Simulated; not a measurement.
# 6 N2 in a periodic box: molecular dynamics, part 2 of 2

Purpose: to see how the packed molecules move, order and perhaps react. The start is relaxed first. Runs: 300 steps of 1 fs under a Langevin thermostat at 400 K; 340 steps of 1 fs under a Langevin thermostat and barostat at 400 K and 0 GPa. The molecules were packed at random to 0.802 g/cm³.

DFT PBE+D3(BJ), plane waves, PAW, scalar-relativistic, no spin polarisation.

### Step 7. Positions and forces

Extended XYZ, with forces in eV/Å:

```xyz
12
Lattice="7.034 0.000 0.000 0.000 7.034 0.000 0.000 0.000 7.034" Properties=species:S:1:pos:R:3:forces:R:3 pbc="T T T" time_fs=38.0 T=502 dE=0.1091
N     6.778    6.078    1.327    0.739   -0.425   -0.048
N     5.805    6.580    1.361   -0.800    0.420    0.026
N    -0.009    5.712    4.510   -0.100   -0.541   -0.275
N     0.175    6.651    5.047    0.105    0.523    0.299
N     0.603    2.757    6.240   -2.954    0.541    1.635
N    -0.365    2.938    6.790    2.954   -0.529   -1.638
N     1.797    2.502    2.705   -0.078   -1.380   -0.036
N     1.737    1.393    2.658    0.094    1.395    0.064
N     2.959    4.562    0.372   -0.437    1.852   -0.457
N     2.672    5.604    0.093    0.493   -1.853    0.454
N     3.628    1.477    6.490   -0.239   -0.003    0.495
N     4.104    1.509    5.501    0.222   -0.001   -0.519
12
Lattice="7.034 0.000 0.000 0.000 7.034 0.000 0.000 0.000 7.034" Properties=species:S:1:pos:R:3:forces:R:3 pbc="T T T" time_fs=75.0 T=428 dE=0.1553
N     6.804    6.031    1.341   -1.202    0.705   -0.142
N     5.911    6.683    1.234    0.995   -0.716    0.112
N    -0.042    5.797    4.356    0.160    0.634    0.649
N     0.152    6.619    5.073   -0.126   -0.685   -0.588
N     0.421    2.669    6.244    0.870   -0.088   -0.566
N    -0.514    2.764    6.806   -0.756    0.180    0.597
N     1.638    2.494    2.914    0.103    2.769    1.202
N     1.610    1.503    2.478   -0.081   -2.718   -1.170
N     2.668    4.705    0.203   -0.029    0.791    0.334
N     2.555    5.710    0.657    0.218   -0.803   -0.363
N     3.567    1.550    6.471   -0.375    0.023    0.427
N     4.221    1.455    5.594    0.225   -0.093   -0.492
12
Lattice="7.034 0.000 0.000 0.000 7.034 0.000 0.000 0.000 7.034" Properties=species:S:1:pos:R:3:forces:R:3 pbc="T T T" time_fs=112.0 T=439 dE=0.2281
N     6.664    5.950    1.219   -0.571    1.055   -0.176
N     6.210    6.961    1.154    0.421   -1.125    0.096
N    -0.200    5.897    4.143   -0.379   -0.988   -0.939
N     0.085    6.600    4.929    0.429    0.932    1.073
N     0.173    2.658    6.162    1.932    0.070   -1.700
N    -0.631    2.647    6.891   -1.621    0.198    1.750
N     1.721    2.724    2.849    0.062   -1.125   -0.526
N     1.761    1.718    2.378   -0.063    1.149    0.567
N     2.730    5.000    0.061    0.306   -1.269   -1.653
N     2.584    5.665    0.909   -0.193    1.238    1.628
N     3.582    1.671    6.521   -1.673    0.550    1.927
N     4.237    1.421    5.693    1.349   -0.683   -2.048
12
Lattice="7.034 0.000 0.000 0.000 7.034 0.000 0.000 0.000 7.034" Properties=species:S:1:pos:R:3:forces:R:3 pbc="T T T" time_fs=150.0 T=191 dE=0.1967
N     6.491    5.885    0.974   -0.036    0.211   -0.077
N     6.245    6.954    1.088    0.000   -0.195   -0.039
N    -0.269    5.892    3.944   -0.656   -1.598   -1.435
N     0.045    6.624    4.682    0.709    1.536    1.594
N     0.074    2.594    6.146   -1.042    0.507    1.353
N    -0.614    2.858    6.983    1.210   -0.363   -1.365
N     1.763    2.856    2.758    0.022   -1.424   -0.711
N     1.775    1.873    2.236   -0.038    1.397    0.790
N     3.140    4.990    0.226    0.608   -0.803   -1.389
N     2.748    5.511    1.101   -0.596    0.809    1.363
N     3.612    1.667    6.566    1.441   -1.114   -2.642
N     4.146    1.286    5.650   -1.623    1.036    2.558
12
Lattice="7.034 0.000 0.000 0.000 7.034 0.000 0.000 0.000 7.034" Properties=species:S:1:pos:R:3:forces:R:3 pbc="T T T" time_fs=188.0 T=277 dE=0.2075
N     6.545    5.870    0.816   -1.772    4.085    1.155
N     6.098    6.868    1.130    1.758   -3.985   -1.329
N    -0.137    5.965    3.793    0.017   -0.344   -0.244
N    -0.075    6.596    4.690    0.070    0.278    0.456
N     0.049    2.576    6.098    0.260   -0.123   -0.662
N    -0.284    2.867    7.101   -0.225    0.156    0.596
N     1.769    2.846    2.826    0.021   -0.045    0.017
N     1.805    1.961    2.170   -0.016   -0.002    0.104
N     3.330    4.975    0.200    0.553   -0.685   -1.604
N     2.983    5.385    1.148   -0.595    0.684    1.578
N     3.541    1.672    6.495   -0.316    0.228    0.401
N     4.119    1.244    5.666    0.244   -0.246   -0.469
12
Lattice="7.034 0.000 0.000 0.000 7.034 0.000 0.000 0.000 7.034" Properties=species:S:1:pos:R:3:forces:R:3 pbc="T T T" time_fs=225.0 T=350 dE=0.2468
N     6.766    6.003    0.702    2.798   -2.314   -1.568
N     6.003    6.636    1.118   -2.810    2.345    1.482
N     0.113    5.902    3.816   -0.913    2.702    3.032
N    -0.147    6.652    4.626    0.983   -2.749   -2.936
N     0.186    2.492    6.149    0.616   -0.262   -1.580
N    -0.199    2.695    7.149   -0.674    0.356    1.474
N     1.911    2.888    2.801    0.589    2.245    1.547
N     1.682    1.993    2.235   -0.543   -2.352   -1.377
N     3.373    4.856    0.133    0.066   -0.018   -0.246
N     3.038    5.157    1.137   -0.074    0.117    0.200
N     3.457    1.854    6.340    0.178   -0.331   -0.226
N     3.976    1.112    5.707   -0.215    0.261    0.198
12
Lattice="7.034 0.000 0.000 0.000 7.034 0.000 0.000 0.000 7.034" Properties=species:S:1:pos:R:3:forces:R:3 pbc="T T T" time_fs=262.0 T=440 dE=0.2062
N     6.856    5.973    0.652   -2.007    1.200    1.032
N     5.993    6.499    1.136    1.978   -1.187   -1.190
N     0.278    6.131    3.685    0.786   -0.482   -0.941
N    -0.282    6.488    4.552   -0.695    0.470    1.133
N     0.283    2.386    6.175   -1.718    0.300    2.301
N    -0.373    2.493    7.081    1.676   -0.217   -2.374
N     1.953    2.883    2.927   -0.636   -1.698   -1.038
N     1.619    2.001    2.327    0.655    1.624    1.151
N     3.559    4.884    0.151   -0.982    0.246    1.392
N     2.936    5.055    1.060    0.957   -0.225   -1.437
N     3.469    1.814    6.221    0.212   -1.068   -0.405
N     3.681    0.806    5.808   -0.227    1.037    0.374
12
Lattice="7.034 0.000 0.000 0.000 7.034 0.000 0.000 0.000 7.034" Properties=species:S:1:pos:R:3:forces:R:3 pbc="T T T" time_fs=300.0 T=448 dE=0.3274
N     6.603    5.827    0.759    0.609   -0.447   -0.649
N     5.895    6.371    1.394   -0.634    0.490    0.306
N     0.413    6.355    3.609    1.573   -0.305   -1.067
N    -0.358    6.525    4.358   -1.374    0.331    1.486
N     0.353    2.460    6.368    2.441    0.315   -1.802
N    -0.526    2.353    6.990   -2.442   -0.268    1.760
N     2.072    2.870    3.107   -0.198   -0.288   -0.220
N     1.577    2.194    2.386    0.205    0.229    0.324
N     3.639    4.941    0.263    1.893   -0.165   -1.736
N     2.817    4.943    0.970   -2.022    0.020    1.678
N     3.650    1.705    6.025   -1.025   -3.449    0.309
N     3.332    0.625    6.128    0.974    3.539   -0.389
```

Reading of run 1. Against a set 400 K the second half averages 337 K, going from 191 to 448 K over that half. Over the second half N atoms stand 0.7 Å (root mean square) from where they began, and the farthest move is 1.5 Å.

### Step 8. Run 2

340 steps of 1 fs under a Langevin thermostat and barostat at 400 K and 0 GPa, starting from the last frame of an earlier run, with new velocities.

File input.yaml:

```yaml
accuracy: low
crystal:
  lattice:
    - [7.03385, 0.0, 0.0]
    - [0.0, 7.03385, 0.0]
    - [0.0, 0.0, 7.03385]
  atoms:
    - { symbol: "N", position: [0.93870339, 0.82846416, 0.10791538] }
    - { symbol: "N", position: [0.83813618, 0.90572337, 0.19822206] }
    - { symbol: "N", position: [0.05875467, 0.90348792, 0.51313441] }
    - { symbol: "N", position: [-0.05088527, 0.9275938, 0.61961543] }
    - { symbol: "N", position: [0.05013813, 0.34973224, 0.90537262] }
    - { symbol: "N", position: [-0.07474512, 0.33452435, 0.9938223] }
    - { symbol: "N", position: [0.29463259, 0.40797086, 0.44167806] }
    - { symbol: "N", position: [0.22419712, 0.31191544, 0.33923253] }
    - { symbol: "N", position: [0.51741384, 0.70251666, 0.03743708] }
    - { symbol: "N", position: [0.40043221, 0.70268148, 0.13784802] }
    - { symbol: "N", position: [0.51896566, 0.24235739, 0.85659979] }
    - { symbol: "N", position: [0.47372963, 0.0888495, 0.87127202] }
basis:
  ecutwfc: 420.0
kpoints:
  mp_grid: { grid: [1, 1, 1] }
hamiltonian:
  xc: pbe
  dispersion: d3bj
scf:
  occupations: { method: fermi_dirac, width: 0.05 }
  lower_state_search: "off"
md:
  timestep: 1
  n_steps: 340
  ensemble: npt_langevin
  temperature: 400.0
  initial_velocities: maxwell_boltzmann
  seed: 891353
  friction: 0.05
  pressure: 0.0
  fix_cell: [shape]
```

The run is started by

```bash
> dft run input.yaml --threads 1 --pin off --max-ram 3072MiB --backend cpu --events-out ev --progress --plain --runs-dir out
```

The log of the run, shortened:

```text
Warning: md: disabling space-group detection — thermal motion breaks the input geometry's symmetry, so no spatial operation reduces the k-mesh or symmetrises the density; time reversal is kept, so that k and −k are solved as one point where they differ and the mesh holds both, and exact [...]
Warning: RAYON_NUM_THREADS=1 ignored (pool sized by the plan → 1); use --threads N
[...]
Pseudopotentials: kind: paw
Pseudopotential: N, paw, valence charge 5, recommended cutoff 420 eV (normal), N.paw
Functional definition: PBE
[...]
Crystal: 12 atoms, lattice volume = 348.000 Å³
[...]
md step    15: t =    15.00 fs  T =   460.0 K  F+E_penalty+E_count = -4608.42242103 eV  E_kin = 0.713558 eV  conserved = -4607.98925789 eV  P_inst = -0.2102 GPa  V = 352.6055 Å³  selection 1  (7 SCF iters)
[...]
md step    19: t =    19.00 fs  T =   417.7 K  F+E_penalty+E_count = -4608.22051634 eV  E_kin = 0.647978 eV  conserved = -4607.98469595 eV  P_inst = -1.9628 GPa  V = 354.4101 Å³  selection 1  (7 SCF iters)
md step    20: t =    20.00 fs  T =   451.7 K  F+E_penalty+E_count = -4608.27207139 eV  E_kin = 0.700674 eV  conserved = -4607.98943956 eV  P_inst = -1.5213 GPa  V = 354.7353 Å³  selection 1  (9 SCF iters)
```

### Step 9. The output, continued: dynamics from the last frame of the run before

The log, continued, shortened:

```text
md step    21: t =    21.00 fs  T =   476.6 K  F+E_penalty+E_count = -4608.33265548 eV  E_kin = 0.739337 eV  conserved = -4607.99053911 eV  P_inst = -0.7570 GPa  V = 354.9283 Å³  selection 1  (7 SCF iters)
[...]
md step    34: t =    34.00 fs  T =   399.0 K  F+E_penalty+E_count = -4608.29553303 eV  E_kin = 0.618856 eV  conserved = -4607.98787015 eV  P_inst = -0.7337 GPa  V = 354.3832 Å³  selection 1  (7 SCF iters)
[...]
  conserved energy: peak-to-peak 1.823e-2 eV (1.519e-3 eV/atom) at the most on one of 5 selections of grids, which stood over 115.0 fs
  cell: V = 361.5456 Å³ at the end; means of 341 rows, the approach among them: V = 355.4529 Å³, P_inst = 0.4372 GPa
  mean static stress (GPa): xx 0.1803  yy 0.2047  zz 0.3875  yz -0.0744  xz 0.0736  xy 0.0684
  the result is of one more SCF, on plane waves selected at the last cell: its energy does not rank with the rows'
```

Run time: 13 min. Hardware: 1 thread of Intel Xeon Platinum 8259CL at 2.50GHz (Skylake/Cascade Lake), shared host; peak memory 0.53 GiB.

### Step 10. What the atoms did

One step in 25; energies are changes from step 0; msd is the mean square displacement from the start, the centre of mass held:

```csv
time (fs),T (K),potential energy change (meV/atom),conserved energy change (meV/atom),volume (Å³/atom),pressure (GPa),msd N (Å²)
0.0,367,0.0,0.00,29.00,1.3,0.000
25.0,338,1.4,0.02,29.50,2.5,0.025
50.0,443,0.7,-0.25,29.60,0.7,0.077
75.0,503,-5.2,-0.73,28.88,-0.6,0.139
100.0,388,5.1,0.30,27.41,-1.9,0.202
125.0,223,-0.5,0.16,26.19,0.2,0.226
150.0,336,-2.3,-0.23,27.02,0.7,0.248
175.0,374,-1.0,0.22,28.55,-1.5,0.330
200.0,334,-9.3,0.03,30.86,0.4,0.390
225.0,294,-9.2,-0.04,32.29,0.3,0.427
250.0,427,-11.0,-0.09,32.75,0.7,0.437
275.0,466,-15.3,0.00,31.71,0.1,0.434
300.0,475,-1.5,0.17,30.52,-0.7,0.510
325.0,440,0.9,-0.77,30.09,1.0,0.532
340.0,311,-10.6,-0.07,30.13,1.1,0.551
```

time (fs), T (K) and a bar:
```
      0.0        367 ############
     15.0        460 #####################
     30.0        360 ###########
     44.0        464 #####################
     59.0        303 ######
     74.0        421 #################
     89.0        552 ##############################
    103.0        447 ####################
    118.0        348 ##########
    133.0        243 
    148.0        253 #
    163.0        399 ###############
    177.0        412 ################
    192.0        460 #####################
    207.0        344 ##########
    222.0        305 ######
    237.0        377 #############
    251.0        447 ####################
    266.0        327 ########
    281.0        303 ######
    296.0        476 #######################
    310.0        432 ##################
    325.0        440 ###################
    340.0        311 #######
```

Pair distribution over the second half of the run:

```csv
r (Å),g N–N
0.68,0.00
0.84,0.00
1.00,6.16
1.16,8.00
1.32,0.00
1.48,0.00
1.64,0.00
1.80,0.00
1.96,0.00
2.12,0.00
2.28,0.00
2.44,0.00
2.60,0.00
2.76,0.13
2.92,0.40
3.08,0.73
3.24,1.32
3.40,1.59
```

First peaks of g(r) (not always the tallest), and, where a minimum follows, the mean number of second-named atoms round a first-named one up to the next minimum:

```csv
pair,peak (Å),height,minimum (Å),neighbours
N–N,1.08,13.2,1.32,1.0
```

### Step 11. Frames from the trajectory

Positions (Å) and forces (eV/Å):

```xyz
12
Lattice="7.066 0.000 0.000 0.000 7.066 0.000 0.000 0.000 7.066" Properties=species:S:1:pos:R:3:forces:R:3 pbc="T T T" time_fs=42.0 T=478 dE=-0.0012
N     6.848    5.819    0.811   -1.707    1.261    1.090
N     6.093    6.412    1.386    1.537   -1.264   -1.349
N     0.306    6.551    3.871   -1.319    0.206    1.338
N    -0.555    6.693    4.566    1.423   -0.214   -1.058
N     0.410    2.602    6.378    1.412    0.479   -1.006
N    -0.475    2.325    6.949   -1.483   -0.426    0.913
N     2.026    2.718    2.815    2.123    2.110    1.445
N     1.339    2.014    2.369   -2.072   -2.146   -1.326
N     3.568    4.915    0.332   -3.575    0.234    2.359
N     2.621    5.002    0.955    3.665   -0.324   -2.345
N     3.460    1.595    6.090    0.029    0.419    0.052
N     3.448    0.502    5.977   -0.033   -0.336   -0.113
12
Lattice="6.952 0.000 0.000 0.000 6.952 0.000 0.000 0.000 6.952" Properties=species:S:1:pos:R:3:forces:R:3 pbc="T T T" time_fs=85.0 T=519 dE=0.1305
N     6.685    5.617    0.790   -1.389    1.736    0.797
N     6.078    6.466    1.194    1.200   -1.794   -0.802
N     0.204    6.506    4.026   -3.659    0.718    3.551
N    -0.618    6.685    4.802    3.722   -0.805   -3.504
N     0.317    2.539    6.254    1.702    0.547   -1.494
N    -0.516    2.311    6.912   -1.841   -0.404    1.361
N     1.813    2.717    2.622   -0.374   -0.623   -0.063
N     1.203    1.831    2.358    0.471    0.628    0.191
N     3.496    4.754    0.324   -4.452    1.417    2.577
N     2.544    5.067    0.882    4.601   -1.437   -2.597
N     3.151    1.466    6.056    0.050    0.124    0.106
N     3.366    0.527    5.522   -0.032   -0.106   -0.122
12
Lattice="6.796 0.000 0.000 0.000 6.796 0.000 0.000 0.000 6.796" Properties=species:S:1:pos:R:3:forces:R:3 pbc="T T T" time_fs=128.0 T=316 dE=-0.0828
N     6.432    5.527    0.890   -0.031   -0.167   -0.082
N     5.916    6.383    1.350   -0.157    0.044    0.108
N     0.180    6.317    4.078   -1.132    0.306    1.302
N    -0.565    6.578    4.865    1.138   -0.488   -1.321
N     0.205    2.470    5.901   -0.590   -0.080    0.664
N    -0.416    2.197    6.777    0.445    0.383   -0.691
N     1.762    2.742    2.462    0.001    0.046    0.197
N     1.515    1.673    2.379    0.031   -0.120   -0.052
N     3.182    4.405    0.195   -0.150    0.261    0.200
N     2.535    5.017    0.848    0.335   -0.108   -0.279
N     2.987    1.577    5.748    0.121   -0.616   -0.153
N     3.047    0.514    5.447   -0.011    0.538    0.106
12
Lattice="6.966 0.000 0.000 0.000 6.966 0.000 0.000 0.000 6.966" Properties=species:S:1:pos:R:3:forces:R:3 pbc="T T T" time_fs=170.0 T=462 dE=-0.0321
N     6.494    5.815    0.775    0.995   -1.604   -1.140
N     5.947    6.566    1.338   -1.166    1.536    1.224
N     0.235    6.574    4.359   -0.341   -0.078    0.140
N    -0.711    6.734    4.906    0.262   -0.096   -0.259
N     0.167    2.430    5.912   -0.856    0.139    1.490
N    -0.296    2.401    6.925    0.602    0.120   -1.496
N     1.528    2.725    2.578   -0.026   -2.272   -0.258
N     1.512    1.617    2.414    0.093    2.297    0.295
N     3.085    4.426    0.099   -0.015    0.184    0.077
N     2.392    5.148    0.565    0.191   -0.067   -0.065
N     2.854    1.659    5.856    0.001    3.310    1.450
N     2.897    0.668    5.434    0.260   -3.469   -1.459
12
Lattice="7.258 0.000 0.000 0.000 7.258 0.000 0.000 0.000 7.258" Properties=species:S:1:pos:R:3:forces:R:3 pbc="T T T" time_fs=212.0 T=359 dE=-0.0522
N     6.645    6.082    0.647    1.180   -2.045   -1.764
N     6.209    6.814    1.315   -1.202    2.012    1.879
N     0.245    6.790    4.832    1.864   -0.861   -0.578
N    -0.749    7.159    5.069   -2.011    0.721    0.397
N     0.165    2.684    5.966   -1.900    0.248    3.957
N    -0.315    2.720    6.995    1.811   -0.111   -3.885
N     1.368    2.701    2.907    0.037   -0.259   -0.133
N     1.468    1.657    2.562   -0.026    0.291    0.058
N     3.401    4.762    0.032    0.201   -0.166   -0.091
N     2.675    5.490    0.422   -0.194    0.171    0.109
N     3.105    1.736    5.929   -0.469   -1.682   -0.579
N     2.791    0.728    5.569    0.710    1.679    0.630
12
Lattice="7.306 0.000 0.000 0.000 7.306 0.000 0.000 0.000 7.306" Properties=species:S:1:pos:R:3:forces:R:3 pbc="T T T" time_fs=255.0 T=340 dE=-0.1422
N     6.591    6.114    0.529    0.081   -0.245    0.002
N     6.244    6.914    1.199   -0.089    0.205    0.239
N     0.049    6.583    4.820    2.526   -1.801   -1.206
N    -0.781    7.170    5.185   -2.539    1.821    0.961
N    -0.027    3.094    5.979   -0.094   -0.053    0.287
N    -0.325    2.794    6.999    0.064    0.078   -0.257
N     1.094    2.509    2.912    1.101   -1.955   -0.971
N     1.597    1.604    2.482   -1.089    1.963    0.924
N     3.455    4.949    0.087    0.546   -0.423   -0.316
N     2.663    5.556    0.541   -0.566    0.395    0.324
N     3.166    1.757    6.024    0.843    2.008    0.522
N     2.764    0.778    5.775   -0.784   -1.992   -0.510
12
Lattice="7.160 0.000 0.000 0.000 7.160 0.000 0.000 0.000 7.160" Properties=species:S:1:pos:R:3:forces:R:3 pbc="T T T" time_fs=298.0 T=492 dE=-0.0964
N     6.574    5.937    0.598   -0.096    0.061    0.216
N     5.874    6.694    0.988    0.100   -0.083    0.062
N     0.188    6.457    4.696   -0.557    0.390    0.201
N    -0.592    7.105    5.142    0.493   -0.480   -0.495
N    -0.104    3.037    5.732    0.745    0.842   -2.009
N    -0.458    2.698    6.701   -0.780   -0.719    2.125
N     0.901    2.015    2.982    1.683   -0.938   -2.506
N     1.512    1.676    2.099   -1.632    0.936    2.383
N     3.484    4.737    0.117    0.800   -0.745   -0.401
N     2.712    5.422    0.479   -0.853    0.658    0.440
N     3.171    1.643    5.948   -0.478   -1.060   -0.192
N     2.714    0.648    5.764    0.575    1.137    0.175
12
Lattice="7.124 0.000 0.000 0.000 7.124 0.000 0.000 0.000 7.124" Properties=species:S:1:pos:R:3:forces:R:3 pbc="T T T" time_fs=340.0 T=311 dE=-0.1276
N     6.652    6.056    0.797   -0.793    0.541    0.239
N     5.769    6.701    0.982    0.788   -0.533   -0.104
N     0.308    6.442    4.802    0.568   -0.702   -0.253
N    -0.545    7.120    4.910   -0.777    0.510    0.025
N     0.038    3.166    5.807    0.514    0.454   -0.571
N    -0.601    2.653    6.534   -0.511   -0.381    0.635
N     0.775    2.042    2.798   -1.717    0.376    1.385
N     1.602    1.870    2.114    1.742   -0.345   -1.445
N     3.490    4.596    0.085    0.451   -0.514   -0.269
N     2.780    5.346    0.455   -0.482    0.358    0.357
N     3.230    1.391    5.768    0.396    0.575   -0.052
N     2.604    0.492    5.829   -0.180   -0.339    0.053
```

On run 2: Against a set 400 K the second half averages 377 K with a spread of 58 K (in equilibrium 12 atoms would scatter by about 94 K, over a far longer run). The conserved energy strays from its start by at most 1.22 meV/atom, 2.5 % of the mean kinetic energy, fair for a step of 1 fs. Over the second half N atoms stand 0.7 Å (root mean square) from where they began, and the farthest move is 1.3 Å. The volume changes by +3.9 % from first to last step, and is still moving at the end, so it is no equilibrium value.

### Step 12. Summary of results

What follows sums up all 2 parts. Changes of volume or cell count from the first structure of part 1.

| quantity | value |
| --- | --- |
| relaxation of the start | 7 moves, 0.913 eV lower |
| run 1: length | 300 steps of 1 fs |
| run 1: temperature, first and last step | 367 and 448 K |
| run 1: temperature, second half | mean 337 K, from 173 to 500 K |
| run 1: potential energy, second half | +20 meV/atom from this run's first step |
| run 1: mean square displacement, second half | N 0.513 Å² |
| run 2: length | 340 steps of 1 fs |
| run 2: temperature, first and last step | 367 and 311 K |
| run 2: temperature, second half | mean 377 K, from 246 to 530 K |
| run 2: potential energy, second half | -6 meV/atom from this run's first step |
| run 2: largest change of the conserved energy | 1.22 meV/atom |
| run 2: volume, first and last step | 29.00 and 30.13 Å³/atom |
| run 2: mean square displacement, second half | N 0.444 Å² |

In words: Mean temperatures of the second halves: 337 K, 377 K. In the last run: the volume changes by +3.9 % from first to last step, and is still moving at the end, so it is no equilibrium value. A run of 340 fs with 12 atoms shows the motion but fixes no equilibrium value. Accuracy level and mesh were kept low to afford the steps.
